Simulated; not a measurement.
# CH₇FSn: a reaction over two bond lengths

Computed with an electronic-structure code. Level: RKS r2SCAN0-D4/def2-SVP.

## Step 1: Reference: CH7FSn by itself

input.yaml

```yaml
crystal:
  periodic: [false, false, false]
  atoms:
    - { symbol: Sn, position_ang: [-0.930129, 0.855282, -0.104053] }
    - { symbol: F, position_ang: [-0.991337, -1.268537, -1.066621] }
    - { symbol: H, position_ang: [-1.08882, 1.499619, -1.690159] }
    - { symbol: H, position_ang: [-2.360298, 0.420353, 0.747573] }
    - { symbol: H, position_ang: [-0.062172, 2.022103, 0.864302] }
    - { symbol: H, position_ang: [0.01923, -1.038147, -0.455643] }
    - { symbol: C, position_ang: [1.087058, -0.565548, 0.312357] }
    - { symbol: H, position_ang: [1.035405, -0.540368, 1.417349] }
    - { symbol: H, position_ang: [1.815077, 0.183647, -0.051492] }
    - { symbol: H, position_ang: [1.476088, -1.568405, 0.026388] }
basis:
  gaussian: { orbitals: def2-SVP }
hamiltonian:
  xc: { name: r2SCAN0 }
  dispersion: d4
output:
  forces: true
relax:
  f_tol: 0.02
  max_steps: 120
  constraints:
    - { distance: [0, 6] }
    - { distance: [1, 5] }
    - { distance: [0, 1] }
    - { distance: [5, 6] }
  escape_saddle: false
```

On the command line:

```console
> dft run input.yaml --threads 1 --pin off --max-ram 2560MiB --backend cpu --events-out ev --progress --plain --runs-dir out
```

What time and memory should one allow on 1 thread of AMD EPYC 9R45 (Zen 5), shared host?

About 11 s, with a peak of 0.23 GiB.
